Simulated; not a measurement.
This script makes vertical energies of changing the electron count of CH2ClFGeSe, SMILES F[C]1(Cl)[GeH2][Se]1 with the Python package of the program (0.2.0).

`ip.py`
```python
import dft as az


def single_point(molecule, charge=0, unpaired=0):
    calc = molecule.calculation().basis(gaussian='def2-SVPD').functional('r2scan')
    if charge:
        calc = calc.charge(charge)
    if unpaired:
        calc = calc.spin('collinear', total=unpaired)
    return calc.run(threads=1).report['free_energy_ev']

geometry_ang = [
    ('F', [0.1823, -1.0727, 1.6738]),
    ('C', [0.1036, -0.8279, 0.2949]),
    ('Cl', [-0.8201, -2.027, -0.6731]),
    ('Ge', [-0.1659, 0.9887, -0.2164]),
    ('Se', [1.7921, -0.3464, -0.4681]),
    ('H', [-0.1033, 2.0473, 0.9145]),
    ('H', [-0.9275, 1.17, -1.5714]),
]
geometry = az.Crystal.molecule()
for symbol, xyz in geometry_ang:
    geometry = geometry.atom(symbol, xyz)

parent = single_point(geometry, 0, 0)
cation = single_point(geometry, 1, 1)
print(f'E(N)   = {parent:.5f} eV')
print(f'E(N-1) = {cation:.5f} eV  (1 unpaired)')
print(f'vertical ionisation energy {cation - parent:.3f} eV')
```

What does it cost to change the electron count at this fixed geometry?

At this unrelaxed geometry removing an electron costs 9.06 eV.

The output:

```console
$ python ip.py
E(N)   = -138151.83947 eV
E(N-1) = -138142.78128 eV  (1 unpaired)
vertical ionisation energy 9.058 eV
```

Total energies depend on the basis set; only differences at equal settings carry meaning. The geometry is a force-field or estimated start, not a minimum of this method, and the basis set is short of its limit. All parts are taken at fixed geometry, without zero-point energy. At an unrelaxed start these energies can be a whole eV from those at the minimum, and a small affinity can change sign. Timing: 69 s on 1 thread of Arm Neoverse V2, with other jobs on the host, peak memory 0.46 GiB.

(Lines on the test bed's own set-up are left out of the output.)
